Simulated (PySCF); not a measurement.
# C₂H₈BF₂N: core binding energies at several levels of theory, part 2 of 3

PySCF 2.14.0. Atoms count from 0.

### 6 Core-electron binding energies: PBE, X2C

What the job is given:

```
{"job": {"kind": "xps", "xc": "PBE"}, "charge": 0, "multiplicity": 1}
B      1.982819     0.326656     0.101196
N      0.370615     0.522341     0.235021
C     -0.413106    -0.599865    -0.274806
C     -1.891997    -0.358149    -0.112637
F     -2.176973    -0.173748     1.198474
F     -2.236512     0.779567    -0.762733
H      2.242972    -0.677863     0.754242
H      2.195589     0.188098    -1.098199
H      2.475408     1.346044     0.565184
H      0.137215     0.676744     1.218461
H      0.097053     1.375561    -0.257458
H     -0.112907    -1.507415     0.266922
H     -0.163151    -0.746835    -1.334569
H     -2.510424    -1.186542    -0.497412
```

Method: delta-SCF UKS PBE, pcX-2 on the ionised atom, pcseg-1 elsewhere, spin-free X2C.

The log of the run:

```text
ground state, core basis on atom 0 (B), 155 functions
  cycle   1  E = -359.96454663  |g| = 6.89e-01
  cycle   2  E = -359.81139166  |g| = 1.15e+00
  cycle   3  E = -360.07157803  |g| = 1.41e-01
  cycle   4  E = -360.07588416  |g| = 4.39e-02
  cycle   5  E = -360.07634863  |g| = 7.91e-03
  cycle   6  E = -360.07636268  |g| = 2.95e-03
  cycle   7  E = -360.07636580  |g| = 5.67e-04
  cycle   8  E = -360.07636431  |g| = 2.64e-04
  E(ground) = -360.07618070 Eh
hole in B 1s of atom 0
  cycle   1  E = -352.55803563  |g| = 1.18e+00
  cycle   2  E = -351.80679020  |g| = 1.60e+00
  cycle   3  E = -352.94060348  |g| = 2.70e-01
  cycle   4  E = -352.97113491  |g| = 1.33e-01
  cycle   5  E = -352.97828821  |g| = 4.65e-02
  cycle   6  E = -352.97914087  |g| = 1.48e-02
  cycle   7  E = -352.97922384  |g| = 1.90e-03
  cycle   8  E = -352.97922520  |g| = 8.85e-04
  cycle   9  E = -352.97922511  |g| = 3.28e-04
  E(ion) = -352.97908713 Eh   <S^2> = 0.7621   hole on atom = 1.000   binding energy = 193.122 eV
ground state, core basis on atom 1 (N), 155 functions
  cycle   1  E = -360.09253618  |g| = 9.28e-02
  cycle   2  E = -360.09223008  |g| = 4.65e-02
  cycle   3  E = -360.09213734  |g| = 5.22e-02
  cycle   4  E = -360.09269661  |g| = 3.60e-03
  cycle   5  E = -360.09269827  |g| = 3.19e-04
  E(ground) = -360.09293165 Eh
hole in N 1s of atom 1
  cycle   1  E = -344.45462128  |g| = 1.88e+00
  cycle   2  E = -343.22851923  |g| = 2.45e+00
  cycle   3  E = -345.06102085  |g| = 4.51e-01
  cycle   4  E = -345.12417501  |g| = 1.92e-01
  cycle   5  E = -345.13586769  |g| = 8.47e-02
  cycle   6  E = -345.13819009  |g| = 1.90e-02
  cycle   7  E = -345.13833061  |g| = 3.58e-03
  cycle   8  E = -345.13833629  |g| = 9.95e-04
  cycle   9  E = -345.13833694  |g| = 3.90e-04
  E(ion) = -345.13860447 Eh   <S^2> = 0.7590   hole on atom = 1.000   binding energy = 406.928 eV
ground state, core basis on atom 2 (C), 155 functions
  cycle   1  E = -360.08365387  |g| = 7.65e-02
  cycle   2  E = -360.08334944  |g| = 4.80e-02
  cycle   3  E = -360.08347396  |g| = 4.09e-02
  cycle   4  E = -360.08381156  |g| = 4.27e-03
  cycle   5  E = -360.08381497  |g| = 4.63e-04
  E(ground) = -360.08383100 Eh
hole in C 1s of atom 2
  cycle   1  E = -348.79858852  |g| = 1.53e+00
  cycle   2  E = -345.18167275  |g| = 3.02e+00
  cycle   3  E = -349.12853864  |g| = 6.49e-01
  cycle   4  E = -349.26636597  |g| = 4.49e-01
  cycle   5  E = -349.33810312  |g| = 1.37e-01
  cycle   6  E = -349.34666098  |g| = 3.39e-02
  cycle   7  E = -349.34730369  |g| = 7.05e-03
  cycle   8  E = -349.34731784  |g| = 3.98e-03
  cycle   9  E = -349.34732398  |g| = 8.79e-04
  cycle  10  E = -349.34732475  |g| = 3.18e-04
  E(ion) = -349.34740302 Eh   <S^2> = 0.7613   hole on atom = 1.000   binding energy = 292.153 eV
ground state, core basis on atom 3 (C), 155 functions
  cycle   1  E = -360.08999657  |g| = 7.90e-02
  cycle   2  E = -360.08963875  |g| = 5.68e-02
  cycle   3  E = -360.08990803  |g| = 4.22e-02
  cycle   4  E = -360.09020162  |g| = 6.42e-03
  cycle   5  E = -360.09020851  |g| = 7.47e-04
  cycle   6  E = -360.09021004  |g| = 1.41e-04
  E(ground) = -360.08974688 Eh
hole in C 1s of atom 3
  cycle   1  E = -348.69576928  |g| = 1.52e+00
  cycle   2  E = -340.47688696  |g| = 3.68e+00
  cycle   3  E = -348.79055410  |g| = 9.66e-01
  cycle   4  E = -349.09080596  |g| = 6.24e-01
  cycle   5  E = -349.21792184  |g| = 1.73e-01
  cycle   6  E = -349.22708148  |g| = 7.41e-02
  cycle   7  E = -349.22983135  |g| = 1.54e-02
  cycle   8  E = -349.22993204  |g| = 5.51e-03
  cycle   9  E = -349.22994514  |g| = 1.46e-03
  cycle  10  E = -349.22994634  |g| = 6.07e-04
  cycle  11  E = -349.22994676  |g| = 2.04e-04
  E(ion) = -349.22954185 Eh   <S^2> = 0.7635   hole on atom = 1.000   binding energy = 295.521 eV
ground state, core basis on atom 4 (F), 155 functions
  cycle   1  E = -360.13156632  |g| = 1.40e-01
  cycle   2  E = -360.13071415  |g| = 8.91e-02
  cycle   3  E = -360.13071847  |g| = 8.96e-02
  cycle   4  E = -360.13186896  |g| = 4.68e-03
  cycle   5  E = -360.13187098  |g| = 1.50e-03
  cycle   6  E = -360.13187255  |g| = 1.44e-04
  E(ground) = -360.13174998 Eh
hole in F 1s of atom 4
  cycle   1  E = -333.76757749  |g| = 2.61e+00
  cycle   2  E = -331.66971424  |g| = 2.79e+00
  cycle   3  E = -334.01312340  |g| = 1.09e+00
  cycle   4  E = -334.61955227  |g| = 3.76e-01
  cycle   5  E = -334.64847786  |g| = 2.30e-01
  cycle   6  E = -334.66340011  |g| = 8.77e-02
  cycle   7  E = -334.66612285  |g| = 9.79e-03
  cycle   8  E = -334.66615607  |g| = 5.80e-03
  cycle   9  E = -334.66617021  |g| = 8.30e-04
  cycle  10  E = -334.66616957  |g| = 1.98e-04
  E(ion) = -334.66570729 Eh   <S^2> = 0.7545   hole on atom = 1.000   binding energy = 692.966 eV
```

It took 24 s on 1 thread of Arm Neoverse V1, shared host; peak memory 0.55 GiB.

The holes in one table. −ε is the ground-state orbital energy:

| hole | stands for | environment | ΔSCF (eV) | −ε (eV) | ⟨S²⟩ |
| --- | --- | --- | --- | --- | --- |
| B1s on B0 | B0 | boron bonded to N, 3 H | 193.12 | 175.2 | 0.762 |
| N1s on N1 | N1 | donor nitrogen of a Lewis adduct | 406.93 | 383.1 | 0.759 |
| C1s on C2 | C2 | sp3 CH2 bonded to N | 292.15 | 271.2 | 0.761 |
| C1s on C3 | C3 | sp3 CH bonded to 2 F | 295.52 | 274.2 | 0.763 |
| F1s on F4 | F4, F5 | fluorine of a CF2 group | 692.97 | 661.8 | 0.754 |

Each hole run stands for the others of its class of like atoms.

### 7 X-ray photoelectron lines: HF, X2C

The job, as its differences from that of step 6:

```diff
@@ -1,2 +1,2 @@
-{"job": {"kind": "xps", "xc": "PBE"}, "charge": 0, "multiplicity": 1}
+{"job": {"kind": "xps", "xc": "HF"}, "charge": 0, "multiplicity": 1}
 B      1.982819     0.326656     0.101196
```

Method: delta-SCF UKS HF, pcX-2 on the ionised atom, pcseg-1 elsewhere, spin-free X2C.

The log of the run:

```text
ground state, core basis on atom 0 (B), 155 functions
  cycle   1  E = -358.37358513  |g| = 8.15e-01
  cycle   2  E = -358.50090052  |g| = 4.54e-01
  cycle   3  E = -358.53809928  |g| = 6.90e-02
  cycle   4  E = -358.53953225  |g| = 2.12e-02
  cycle   5  E = -358.53965183  |g| = 3.95e-03
  cycle   6  E = -358.53965952  |g| = 1.22e-03
  cycle   7  E = -358.53966016  |g| = 4.44e-04
  E(ground) = -358.53966016 Eh
hole in B 1s of atom 0
  cycle   1  E = -351.00498559  |g| = 1.16e+00
  cycle   2  E = -351.33229279  |g| = 4.39e-01
  cycle   3  E = -351.41248641  |g| = 7.74e-02
  cycle   4  E = -351.41547218  |g| = 1.98e-02
  cycle   5  E = -351.41586124  |g| = 1.28e-02
  cycle   6  E = -351.41621116  |g| = 7.67e-03
  cycle   7  E = -351.41640340  |g| = 2.44e-03
  cycle   8  E = -351.41641886  |g| = 7.84e-04
  cycle   9  E = -351.41641989  |g| = 3.80e-04
  E(ion) = -351.41641989 Eh   <S^2> = 0.7864   hole on atom = 1.000   binding energy = 193.833 eV
ground state, core basis on atom 1 (N), 155 functions
  cycle   1  E = -358.55939998  |g| = 3.13e-02
  cycle   2  E = -358.55951297  |g| = 5.40e-03
  cycle   3  E = -358.55951952  |g| = 2.61e-03
  cycle   4  E = -358.55952103  |g| = 4.30e-04
  E(ground) = -358.55952103 Eh
hole in N 1s of atom 1
  cycle   1  E = -342.89960453  |g| = 1.84e+00
  cycle   2  E = -343.31026760  |g| = 1.01e+00
  cycle   3  E = -343.57826311  |g| = 1.15e-01
  cycle   4  E = -343.58291381  |g| = 2.28e-02
  cycle   5  E = -343.58344907  |g| = 1.32e-02
  cycle   6  E = -343.58370787  |g| = 6.33e-03
  cycle   7  E = -343.58377410  |g| = 2.24e-03
  cycle   8  E = -343.58378025  |g| = 7.17e-04
  cycle   9  E = -343.58378082  |g| = 2.12e-04
  E(ion) = -343.58378082 Eh   <S^2> = 0.7782   hole on atom = 1.000   binding energy = 407.511 eV
ground state, core basis on atom 2 (C), 155 functions
  cycle   1  E = -358.55015549  |g| = 3.25e-02
  cycle   2  E = -358.55029046  |g| = 9.77e-03
  cycle   3  E = -358.55030815  |g| = 3.62e-03
  cycle   4  E = -358.55031104  |g| = 3.47e-04
  E(ground) = -358.55031104 Eh
hole in C 1s of atom 2
  cycle   1  E = -347.22946627  |g| = 1.49e+00
  cycle   2  E = -347.57779450  |g| = 7.68e-01
  cycle   3  E = -347.76738531  |g| = 1.17e-01
  cycle   4  E = -347.77289779  |g| = 2.99e-02
  cycle   5  E = -347.77349587  |g| = 1.69e-02
  cycle   6  E = -347.77393709  |g| = 9.68e-03
  cycle   7  E = -347.77417429  |g| = 3.45e-03
  cycle   8  E = -347.77420103  |g| = 1.20e-03
  cycle   9  E = -347.77420317  |g| = 4.99e-04
  E(ion) = -347.77420317 Eh   <S^2> = 0.7873   hole on atom = 1.000   binding energy = 293.233 eV
ground state, core basis on atom 3 (C), 155 functions
  cycle   1  E = -358.55697229  |g| = 3.73e-02
  cycle   2  E = -358.55714172  |g| = 8.53e-03
  cycle   3  E = -358.55715352  |g| = 3.74e-03
  cycle   4  E = -358.55715620  |g| = 6.12e-04
  cycle   5  E = -358.55715632  |g| = 2.23e-04
  E(ground) = -358.55715632 Eh
hole in C 1s of atom 3
  cycle   1  E = -347.10893784  |g| = 1.48e+00
  cycle   2  E = -347.41804949  |g| = 8.42e-01
  cycle   3  E = -347.62581214  |g| = 1.79e-01
  cycle   4  E = -347.63688806  |g| = 4.69e-02
  cycle   5  E = -347.63808738  |g| = 2.04e-02
  cycle   6  E = -347.63879094  |g| = 1.32e-02
  cycle   7  E = -347.63930832  |g| = 6.44e-03
  cycle   8  E = -347.63944083  |g| = 2.48e-03
  cycle   9  E = -347.63945467  |g| = 1.18e-03
  cycle  10  E = -347.63945740  |g| = 5.32e-04
  cycle  11  E = -347.63945795  |g| = 1.81e-04
  E(ion) = -347.63945795 Eh   <S^2> = 0.8048   hole on atom = 1.000   binding energy = 297.086 eV
ground state, core basis on atom 4 (F), 155 functions
  cycle   1  E = -358.60032753  |g| = 3.97e-02
  cycle   2  E = -358.60042286  |g| = 9.36e-03
  cycle   3  E = -358.60043372  |g| = 4.90e-03
  cycle   4  E = -358.60043707  |g| = 6.09e-04
  cycle   5  E = -358.60043725  |g| = 1.79e-04
  E(ground) = -358.60043725 Eh
hole in F 1s of atom 4
  cycle   1  E = -332.23238861  |g| = 2.56e+00
  cycle   2  E = -332.89463264  |g| = 1.16e+00
  cycle   3  E = -333.11478069  |g| = 8.87e-02
  cycle   4  E = -333.11677735  |g| = 2.43e-02
  cycle   5  E = -333.11702849  |g| = 1.19e-02
  cycle   6  E = -333.11711797  |g| = 3.67e-03
  cycle   7  E = -333.11712832  |g| = 1.14e-03
  cycle   8  E = -333.11712954  |g| = 4.34e-04
  E(ion) = -333.11712954 Eh   <S^2> = 0.7614   hole on atom = 1.000   binding energy = 693.436 eV
```

Run time: 24 s. Hardware: 1 thread of Arm Neoverse V1, shared host; peak memory 0.58 GiB.

Binding energies by hole, beside the orbital energy of the ground state; the difference holds orbital relaxation and, for a density functional, its self-interaction error:

| hole | stands for | environment | ΔSCF (eV) | −ε (eV) | ⟨S²⟩ |
| --- | --- | --- | --- | --- | --- |
| B1s on B0 | B0 | boron bonded to N, 3 H | 193.83 | 205.0 | 0.786 |
| N1s on N1 | N1 | donor nitrogen of a Lewis adduct | 407.51 | 426.1 | 0.778 |
| C1s on C2 | C2 | sp3 CH2 bonded to N | 293.23 | 308.1 | 0.787 |
| C1s on C3 | C3 | sp3 CH bonded to 2 F | 297.09 | 311.5 | 0.805 |
| F1s on F4 | F4, F5 | fluorine of a CF2 group | 693.44 | 717.5 | 0.761 |

Each hole run stands for the others of its class of like atoms.

### 8 Core holes by ΔSCF: SCAN, X2C

The job, as its differences from that of step 7:

```diff
@@ -1,2 +1,2 @@
-{"job": {"kind": "xps", "xc": "HF"}, "charge": 0, "multiplicity": 1}
+{"job": {"kind": "xps", "basis": "pcX-1"}, "charge": 0, "multiplicity": 1}
 B      1.982819     0.326656     0.101196
```

With the program's defaults for keys left out, this is: delta-SCF UKS SCAN, pcX-1 on the ionised atom, pcseg-1 elsewhere, spin-free X2C.

The log of the run:

```text
ground state, core basis on atom 0 (B), 134 functions
  cycle   1  E = -360.24771113  |g| = 6.81e-01
  cycle   2  E = -360.14922093  |g| = 1.04e+00
  cycle   3  E = -360.34552816  |g| = 1.29e-01
  cycle   4  E = -360.34905069  |g| = 3.16e-02
  cycle   5  E = -360.34929292  |g| = 7.60e-03
  cycle   6  E = -360.34930390  |g| = 3.10e-03
  cycle   7  E = -360.34930454  |g| = 1.09e-03
  cycle   8  E = -360.34930489  |g| = 2.15e-04
  E(ground) = -360.35197031 Eh
hole in B 1s of atom 0
  cycle   1  E = -352.81481132  |g| = 1.17e+00
  cycle   2  E = -352.40777850  |g| = 1.33e+00
  cycle   3  E = -353.19129587  |g| = 2.45e-01
  cycle   4  E = -353.21569871  |g| = 1.28e-01
  cycle   5  E = -353.22260018  |g| = 2.79e-02
  cycle   6  E = -353.22286685  |g| = 1.03e-02
  cycle   7  E = -353.22290384  |g| = 6.20e-03
  cycle   8  E = -353.22292227  |g| = 2.24e-03
  cycle   9  E = -353.22292395  |g| = 1.27e-03
  cycle  10  E = -353.22292473  |g| = 3.17e-04
  E(ion) = -353.22735913 Eh   <S^2> = 0.7703   hole on atom = 1.000   binding energy = 193.871 eV
ground state, core basis on atom 1 (N), 134 functions
  cycle   1  E = -360.34987892  |g| = 3.70e-02
  cycle   2  E = -360.34956613  |g| = 5.21e-02
  cycle   3  E = -360.35008785  |g| = 3.89e-03
  cycle   4  E = -360.35009049  |g| = 1.54e-03
  cycle   5  E = -360.35009160  |g| = 1.90e-04
  E(ground) = -360.34983962 Eh
hole in N 1s of atom 1
  cycle   1  E = -344.67446364  |g| = 1.86e+00
  cycle   2  E = -343.94887920  |g| = 2.10e+00
  cycle   3  E = -345.29906586  |g| = 4.16e-01
  cycle   4  E = -345.35480271  |g| = 1.05e-01
  cycle   5  E = -345.35809005  |g| = 5.40e-02
  cycle   6  E = -345.35900225  |g| = 1.50e-02
  cycle   7  E = -345.35908457  |g| = 4.27e-03
  cycle   8  E = -345.35909374  |g| = 1.05e-03
  cycle   9  E = -345.35909579  |g| = 5.73e-04
  cycle  10  E = -345.35909563  |g| = 1.75e-04
  E(ion) = -345.35912227 Eh   <S^2> = 0.7651   hole on atom = 1.000   binding energy = 407.918 eV
ground state, core basis on atom 2 (C), 134 functions
  cycle   1  E = -360.34872973  |g| = 4.80e-02
  cycle   2  E = -360.34822209  |g| = 6.71e-02
  cycle   3  E = -360.34917708  |g| = 4.70e-03
  cycle   4  E = -360.34917866  |g| = 3.75e-03
  cycle   5  E = -360.34918305  |g| = 3.70e-04
  E(ground) = -360.35079927 Eh
hole in C 1s of atom 2
  cycle   1  E = -349.02430338  |g| = 1.51e+00
  cycle   2  E = -346.69306220  |g| = 2.53e+00
  cycle   3  E = -349.39867943  |g| = 5.96e-01
  cycle   4  E = -349.53232168  |g| = 3.30e-01
  cycle   5  E = -349.57092275  |g| = 1.10e-01
  cycle   6  E = -349.57550111  |g| = 2.92e-02
  cycle   7  E = -349.57592629  |g| = 7.46e-03
  cycle   8  E = -349.57594671  |g| = 4.97e-03
  cycle   9  E = -349.57596187  |g| = 1.59e-03
  cycle  10  E = -349.57596395  |g| = 6.93e-04
  cycle  11  E = -349.57596581  |g| = 2.58e-04
  E(ion) = -349.57814498 Eh   <S^2> = 0.7706   hole on atom = 1.000   binding energy = 293.139 eV
ground state, core basis on atom 3 (C), 134 functions
  cycle   1  E = -360.34809088  |g| = 4.67e-02
  cycle   2  E = -360.34778132  |g| = 5.88e-02
  cycle   3  E = -360.34853916  |g| = 5.64e-03
  cycle   4  E = -360.34854070  |g| = 4.30e-03
  cycle   5  E = -360.34854392  |g| = 5.01e-04
  cycle   6  E = -360.34854561  |g| = 7.58e-05
  E(ground) = -360.34879430 Eh
hole in C 1s of atom 3
  cycle   1  E = -348.90872888  |g| = 1.50e+00
  cycle   2  E = -341.40359696  |g| = 3.38e+00
  cycle   3  E = -349.02553000  |g| = 9.41e-01
  cycle   4  E = -349.32340927  |g| = 5.58e-01
  cycle   5  E = -349.43514943  |g| = 1.55e-01
  cycle   6  E = -349.44178736  |g| = 6.59e-02
  cycle   7  E = -349.44400478  |g| = 1.52e-02
  cycle   8  E = -349.44410878  |g| = 6.72e-03
  cycle   9  E = -349.44412919  |g| = 1.87e-03
  cycle  10  E = -349.44413390  |g| = 1.23e-03
  cycle  11  E = -349.44413304  |g| = 6.11e-04
  cycle  12  E = -349.44413324  |g| = 3.48e-04
  E(ion) = -349.44639552 Eh   <S^2> = 0.7725   hole on atom = 1.000   binding energy = 296.669 eV
ground state, core basis on atom 4 (F), 134 functions
  cycle   1  E = -360.34668541  |g| = 4.61e-02
  cycle   2  E = -360.34649271  |g| = 4.77e-02
  cycle   3  E = -360.34695417  |g| = 1.33e-02
  cycle   4  E = -360.34697575  |g| = 5.33e-03
  cycle   5  E = -360.34698039  |g| = 4.70e-04
  E(ground) = -360.35030086 Eh
hole in F 1s of atom 4
  cycle   1  E = -333.95701978  |g| = 2.57e+00
  cycle   2  E = -332.10999225  |g| = 2.53e+00
  cycle   3  E = -334.22957326  |g| = 1.03e+00
  cycle   4  E = -334.79278243  |g| = 3.00e-01
  cycle   5  E = -334.81053764  |g| = 1.94e-01
  cycle   6  E = -334.82162246  |g| = 7.26e-02
  cycle   7  E = -334.82349085  |g| = 9.09e-03
  cycle   8  E = -334.82351735  |g| = 5.66e-03
  cycle   9  E = -334.82353161  |g| = 8.24e-04
  cycle  10  E = -334.82353119  |g| = 3.36e-04
  E(ion) = -334.83306795 Eh   <S^2> = 0.7567   hole on atom = 1.000   binding energy = 694.359 eV
```

Run time: 34 s. Hardware: 1 thread of Arm Neoverse V1, shared host; peak memory 0.45 GiB.

Binding energies by hole, beside the orbital energy of the ground state; the difference holds orbital relaxation and, for a density functional, its self-interaction error:

| hole | stands for | environment | ΔSCF (eV) | −ε (eV) | ⟨S²⟩ |
| --- | --- | --- | --- | --- | --- |
| B1s on B0 | B0 | boron bonded to N, 3 H | 193.87 | 178.1 | 0.770 |
| N1s on N1 | N1 | donor nitrogen of a Lewis adduct | 407.92 | 388.4 | 0.765 |
| C1s on C2 | C2 | sp3 CH2 bonded to N | 293.14 | 275.8 | 0.771 |
| C1s on C3 | C3 | sp3 CH bonded to 2 F | 296.67 | 278.9 | 0.773 |
| F1s on F4 | F4, F5 | fluorine of a CF2 group | 694.36 | 667.6 | 0.757 |

Each hole run stands for the others of its class of like atoms.

(Part 2 of 3 ends here.)
